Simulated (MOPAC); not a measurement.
# AM1 run of CH6Cl2O4Si2 (SMILES O[Si](O)(Cl)C[Si](O)(O)Cl)

Aim: the adiabatic ionisation energy of CH6Cl2O4Si2 at AM1, from 2 runs. 

The results are computed with MOPAC 23.2.5.

6 further runs of the same task are left out: 3 that didn't finish, 3 set aside as unsound or not needed.

**1. Starting point**

CH6Cl2O4Si2 has 15 atoms, charge 0, and is taken as a singlet. SMILES: `O[Si](O)(Cl)C[Si](O)(O)Cl`. All atoms were displaced at random from a relaxed shape. The run starts from this shape.

Bond lengths: O1–Si2 1.611 Å, Si2–O3 1.628 Å, Si2–Cl4 2.098 Å, Si2–C5 1.858 Å, C5–Si6 1.854 Å, Si6–O7 1.621 Å, Si6–O8 1.626 Å, Si6–Cl9 2.078 Å, O1–H10 0.966 Å, O3–H11 0.948 Å, C5–H12 1.071 Å, C5–H13 1.094 Å, O7–H14 0.958 Å, O8–H15 0.973 Å. Some angles: O1–Si2–O3 108.5°, O1–Si2–Cl4 108.9°, O1–Si2–C5 108.8°, O3–Si2–Cl4 108.6°, O3–Si2–C5 114.5°, Cl4–Si2–C5 107.4°, Si2–C5–Si6 115.9°, C5–Si6–O7 108.7°, C5–Si6–O8 114.0°, C5–Si6–Cl9 108.5°.

**2. A geometry optimisation at AM1**

Contents of run.mop:

```
MULLIK CYCLES=300 DISP EF GNORM=0.02 BONDS AM1 AUX(PRECISION=9) THREADS=1
job CH6Cl2O4Si2

O     -0.373988    -0.692980    -2.877131
Si     0.332081    -0.567777    -1.434185
O      1.039388    -1.990381    -1.080103
Cl     1.815907     0.912352    -1.529062
C     -0.933746    -0.006754    -0.194473
Si    -0.267920     0.575224     1.435098
O     -1.492559     0.671391     2.492740
O      0.464388     2.025642     1.370910
Cl     1.091150    -0.833534     2.132192
H      0.129722    -1.086131    -3.600959
H      1.462409    -2.046549    -0.233859
H     -1.515964     0.790740    -0.609284
H     -1.611709    -0.844868    -0.005580
H     -1.335482     1.041384     3.361966
H      1.205567     2.108655     0.746406
```

Started as:

```sh
$ mopac run.mop
```

run.out:

```text
MOPAC v23.2.5
AM1 CALCULATION RESULTS
[...]
 *  GNORM      - EXIT WHEN GRADIENT NORM DROPS BELOW 0.020
[...]
           Empirical Formula: C H6 O4 Si2 Cl2  =    15 atoms
      MOLECULAR POINT GROUP   :   C2
[...]
 CYCLE:     1 TIME:   0.012 TIME LEFT:  2.00D  GRAD.:   286.055 HEAT: -369.6415
[...]
 CYCLE:    99 TIME:   0.004 TIME LEFT:  2.00D  GRAD.:     0.019 HEAT: -399.6538
[...]
     SCF FIELD WAS ACHIEVED
[...]
                              SUM =       -399.65380 KCAL/MOL = FINAL HEAT OF FORMATION
          TOTAL ENERGY            =      -2416.53565 EV
          ELECTRONIC ENERGY       =      -8493.99462 EV
          CORE-CORE REPULSION     =       6077.45897 EV
          COSMO AREA              =        188.25 SQUARE ANGSTROMS
          COSMO VOLUME            =        200.57 CUBIC ANGSTROMS
          GRADIENT NORM           =          0.01922          =       0.00496 PER ATOM
          IONIZATION POTENTIAL    =         11.940956 EV
          HOMO LUMO ENERGIES (EV) =        -11.941 -0.424
          NO. OF FILLED LEVELS    =         28
          MOLECULAR WEIGHT        =        209.1330         POINT GROUP:  C2
[...]
              NET ATOMIC CHARGES AND DIPOLE CONTRIBUTIONS
  ATOM NO.   TYPE          CHARGE      No. of ELECS.   s-Pop       p-Pop
    1          O          -0.611042        6.6110     1.85241     4.75863
    2         Si           1.518869        2.4811     0.75934     1.72179
    3          O          -0.644956        6.6450     1.84911     4.79584
    4         Cl          -0.417446        7.4174     1.98091     5.43654
    5          C          -1.027040        5.0270     1.33213     3.69491
    6         Si           1.518114        2.4819     0.75933     1.72256
    7          O          -0.611038        6.6110     1.85245     4.75858
    8          O          -0.644589        6.6446     1.84926     4.79533
    9         Cl          -0.416760        7.4168     1.98087     5.43589
   10          H           0.252140        0.7479     0.74786
   11          H           0.253753        0.7462     0.74625
   12          H           0.162341        0.8377     0.83766
[...]
 DIPOLE           X         Y         Z       TOTAL
 POINT-CHG.    -1.083    -0.050    -0.244     1.111
 HYBRID         0.030    -0.021    -0.002     0.036
 SUM           -1.054    -0.070    -0.246     1.084
[...]
 * JOB ENDED NORMALLY *
[...]
```

It took 0.6 s on 1 thread of Arm Neoverse N1, shared host.

Steps, from the record of the run:

```tsv
step	energy from the first frame kept (eV)	largest force (eV/Å)
0	0.0000	5.5579
4	-1.1266	1.2777
8	-1.1962	0.4932
12	-1.2327	0.4692
16	-1.2654	0.2081
20	-1.2797	0.1031
24	-1.2927	0.0882
28	-1.2970	0.0346
32	-1.2985	0.0221
36	-1.2991	0.0217
40	-1.2995	0.0239
44	-1.3003	0.0150
48	-1.3005	0.0118
52	-1.3006	0.0100
56	-1.3008	0.0235
60	-1.3009	0.0087
64	-1.3011	0.0151
68	-1.3013	0.0089
72	-1.3013	0.0055
76	-1.3014	0.0078
80	-1.3014	0.0077
84	-1.3013	0.0665
88	-1.3014	0.0017
92	-1.3014	0.0015
96	-1.3015	0.0015
98	-1.3015	0.0003
```

After the run. Bond lengths: O1–Si2 1.741 Å, Si2–O3 1.741 Å, Si2–Cl4 2.079 Å, Si2–C5 1.794 Å, C5–Si6 1.794 Å, Si6–O7 1.741 Å, Si6–O8 1.741 Å, Si6–Cl9 2.079 Å, O1–H10 0.952 Å, O3–H11 0.949 Å, C5–H12 1.128 Å, C5–H13 1.128 Å, O7–H14 0.952 Å, O8–H15 0.949 Å. Some angles: O1–Si2–O3 99.6°, O1–Si2–Cl4 110.9°, O1–Si2–C5 110.8°, O3–Si2–Cl4 109.3°, O3–Si2–C5 118.1°, Cl4–Si2–C5 107.8°, Si2–C5–Si6 125.7°, C5–Si6–O7 110.8°, C5–Si6–O8 118.1°, C5–Si6–Cl9 107.8°.

**3. The doublet cation: a geometry optimisation at AM1**

Contents of mol.mop:

```
AM1 DISP DOUBLET GNORM=0.05 CHARGE=1 CYCLES=300 THREADS=1 AUX(PRECISION=6)
optimise of CH6Cl2O4Si2

O -0.478648 1 -0.669751 1 -2.973458 1
Si 0.364586 1 -0.549104 1 -1.455167 1
O 1.034784 1 -2.153429 1 -1.366290 1
Cl 1.909971 1 0.837290 1 -1.573205 1
C -0.746792 1 -0.022951 1 -0.149057 1
Si -0.253156 1 0.560667 1 1.474423 1
O -1.627638 1 0.665428 1 2.537825 1
O 0.349850 1 2.188149 1 1.612682 1
Cl 1.164294 1 -0.763366 1 2.221869 1
H -0.147068 1 -1.340378 1 -3.562442 1
H 1.436521 1 -2.461769 1 -0.563440 1
H -1.395657 1 0.787164 1 -0.591988 1
H -1.458544 1 -0.881096 1 0.024830 1
H -1.572197 1 1.351439 1 3.195828 1
H 1.014764 1 2.504444 1 1.013357 1
```

Started as:

```sh
$ mopac mol.mop
```

mol.out:

```text
MOPAC v23.2.5
AM1 CALCULATION RESULTS
[...]
 *  GNORM      - EXIT WHEN GRADIENT NORM DROPS BELOW 0.050
[...]
           Empirical Formula: C H6 O4 Si2 Cl2  =    15 atoms
      MOLECULAR POINT GROUP   :   C2
[...]
 CYCLE:     1 TIME:   0.043 TIME LEFT:  2.00D  GRAD.:   121.580 HEAT: -132.0924
[...]
 CYCLE:   144 TIME:   0.008 TIME LEFT:  2.00D  GRAD.:     0.044 HEAT: -172.9643
[...]
     SCF FIELD WAS ACHIEVED
[...]
                              SUM =       -172.96433 KCAL/MOL = FINAL HEAT OF FORMATION
          TOTAL ENERGY            =      -2406.70547 EV
          ELECTRONIC ENERGY       =      -8432.66047 EV
          CORE-CORE REPULSION     =       6025.95500 EV
          COSMO AREA              =        190.71 SQUARE ANGSTROMS
          COSMO VOLUME            =        204.35 CUBIC ANGSTROMS
          GRADIENT NORM           =          0.04407          =       0.01138 PER ATOM
          IONIZATION POTENTIAL    =         15.822340 EV
          ALPHA SOMO LUMO (EV)    =        -15.972 -6.239
          BETA  SOMO LUMO (EV)    =        -15.822 -7.074
          NO. OF ALPHA ELECTRONS  =         28
          NO. OF BETA  ELECTRONS  =         27
          MOLECULAR WEIGHT        =        209.1330         POINT GROUP:  C1
[...]
              NET ATOMIC CHARGES AND DIPOLE CONTRIBUTIONS
  ATOM NO.   TYPE          CHARGE      No. of ELECS.   s-Pop       p-Pop
    1          O          -0.624629        6.6246     1.84320     4.78143
    2         Si           1.567181        2.4328     0.73974     1.69308
    3          O          -0.628385        6.6284     1.84277     4.78561
    4         Cl          -0.426495        7.4265     1.98203     5.44446
    5          C          -0.664306        4.6643     1.38565     3.27866
    6         Si           1.600374        2.3996     0.77188     1.62775
    7          O          -0.588130        6.5881     1.83689     4.75124
    8          O          -0.612639        6.6126     1.83254     4.78009
    9         Cl          -0.151821        7.1518     1.97778     5.17404
   10          H           0.275089        0.7249     0.72491
   11          H           0.275392        0.7246     0.72461
   12          H           0.164692        0.8353     0.83531
[...]
 DIPOLE           X         Y         Z       TOTAL
 POINT-CHG.    -1.938     1.424     2.574     3.522
 HYBRID        -0.252     0.295    -0.983     1.057
 SUM           -2.190     1.719     1.590     3.206
[...]
                    (S**2)  =    0.761162
[...]
 * JOB ENDED NORMALLY *
[...]
```

Wall time 1.5 s (1 thread of Arm Neoverse N1, shared host).

Steps, from the record of the run:

```tsv
step	energy from the first frame kept (eV)	largest force (eV/Å)
0	0.0000	3.1655
6	-1.2533	1.2287
12	-1.4629	1.6249
18	-1.5960	0.2086
24	-1.6404	0.2660
30	-1.6664	0.0996
36	-1.7000	0.1495
42	-1.7252	0.2493
48	-1.7387	0.2557
54	-1.7516	0.0846
60	-1.7583	0.0513
66	-1.7603	0.0777
72	-1.7638	0.0710
78	-1.7686	0.0378
84	-1.7705	0.0408
90	-1.7710	0.0199
96	-1.7714	0.0228
102	-1.7717	0.0196
108	-1.7720	0.0242
114	-1.7723	0.0209
120	-1.7722	0.0349
126	-1.7724	0.0038
132	-1.7724	0.0013
138	-1.7724	0.0014
143	-1.7724	0.0008
```

After the run. Bond lengths: O1–Si2 1.723 Å, Si2–O3 1.723 Å, Si2–Cl4 2.099 Å, Si2–C5 1.778 Å, Si6–O7 1.688 Å, Si6–O8 1.683 Å, Si6–Cl9 1.947 Å, O1–H10 0.951 Å, O3–H11 0.951 Å, C5–H12 1.105 Å, C5–H13 1.104 Å, O7–H14 0.959 Å, O8–H15 0.959 Å. Some angles: O1–Si2–O3 115.6°, O1–Si2–Cl4 111.0°, O1–Si2–C5 109.2°, O3–Si2–Cl4 111.2°, O3–Si2–C5 109.0°, Cl4–Si2–C5 99.6°, O7–Si6–O8 107.8°, O7–Si6–Cl9 119.4°, O8–Si6–Cl9 129.7°, Si2–O1–H10 121.2°. A long bond or contact: C5–Si6 2.492 Å.

**4. Summary of results**

Level: AM1.

| quantity | value |
| --- | --- |
| run 1, AM1: total energy at the end | -88.80605 Eh |
| run 1, AM1: dipole moment | 1.08 D |
| run 1, AM1: HOMO energy | -11.94 eV |
| run 1, AM1: LUMO energy | -0.42 eV |
| run 1, AM1: HOMO–LUMO gap | 11.52 eV |
| run 1, AM1: heat of formation | -399.7 kcal/mol |
| doublet cation: total energy at the end | -88.44479 Eh |
| doublet cation: HOMO energy (over α and β) | -15.82 eV |
| doublet cation: LUMO energy (over α and β) | -7.07 eV |
| doublet cation: heat of formation | -173.0 kcal/mol |
| doublet cation: ⟨S²⟩ | 0.761 |
| adiabatic ionisation energy (to the doublet cation, no zero-point term) | 9.830 eV |

The adiabatic ionisation energy (to the doublet cation, no zero-point term) is 9.83 eV (948 kJ/mol). The second species lost a bond as it relaxed, so this leads to another structure. The optimisation (run 1, AM1) took 98 steps and changed the energy by -1.301 eV. Mulliken charges (run 1, AM1) run from -1.39 on C5 to +1.81 on Si2. The optimisation (doublet cation) took 143 steps and changed the energy by -1.772 eV.
